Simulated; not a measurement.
**TlBi: a single-point run**

The task is a single-point run on TlBi. The structure is shown as the input types it. The cell is built on a prototype (CsCl type) and needn't be the phase found in nature.

Computed with an electronic-structure code (density functional or hybrid calculation with the settings of its input, plane waves (as first typed), unless a step's input says otherwise).

11 further runs of the same task are left out: 5 for a known fault of the program, 6 that didn't finish.

## Step 1: The starting structure

Symmetry: Pm-3m, No. 221, cubic system. Conventional cell: a = 3.953 Å, b = 3.953 Å, c = 3.953 Å, α = 90.00°, β = 90.00°, γ = 90.00°. Tl (site symmetry m-3m) has 8 Bi at 3.42 Å as nearest neighbours. Bi (site symmetry m-3m) is surrounded by 8 Tl at 3.42 Å.

Coordinates:

```
CELL_PARAMETERS angstrom
3.95338 0.00000 0.00000
0.00000 3.95338 0.00000
0.00000 0.00000 3.95338
ATOMIC_POSITIONS crystal
Tl 0.00000 0.00000 0.00000
Bi 0.50000 0.50000 0.50000
```

## Step 2: The run

File input.yaml:

```yaml
crystal:
  lattice:
    - [3.9533781935, 0.0, 0.0]
    - [0.0, 3.9533781935, 0.0]
    - [0.0, 0.0, 3.9533781935]
  atoms:
    - { symbol: Tl, position: [0.0, 0.0, 0.0] }
    - { symbol: Bi, position: [0.5, 0.5, 0.5] }
kpoints:
  mp_grid: { grid: [4, 4, 4] }
hamiltonian:
  xc: hse06
scf:
  occupations: { method: fermi_dirac, width: 0.02 }
  n_extra_bands: 4
  max_iter: 96
output:
  forces: true
  stress: true
  eigenvalues: true
basis:
  ecutwfc: 80
```

Command:

```console
> dft run input.yaml --threads 4 --pin off --max-ram 3686MiB --backend cpu --events-out ev --progress --plain --runs-dir out
```

Q: Will this input give a usable result? If not, why, and what should change?

This run ends as converged, with warnings (cutoff below recommended, filled band counts differ across k points, stress exchange threshold loose). It gives a pressure of -49 GPa, which is large.

Look at the input: basis.ecutwfc is 80. The cutoff lies far under what these potentials need. The potentials' recommended cutoff is 420 eV.

To check: delete basis.ecutwfc (the default then holds).

Of two timed runs behind this (inputs of 2 atoms), the shorter took 1.1 s of wall time and the longer 6.8 s, on 4 threads (processor not recorded). The program was a development build.
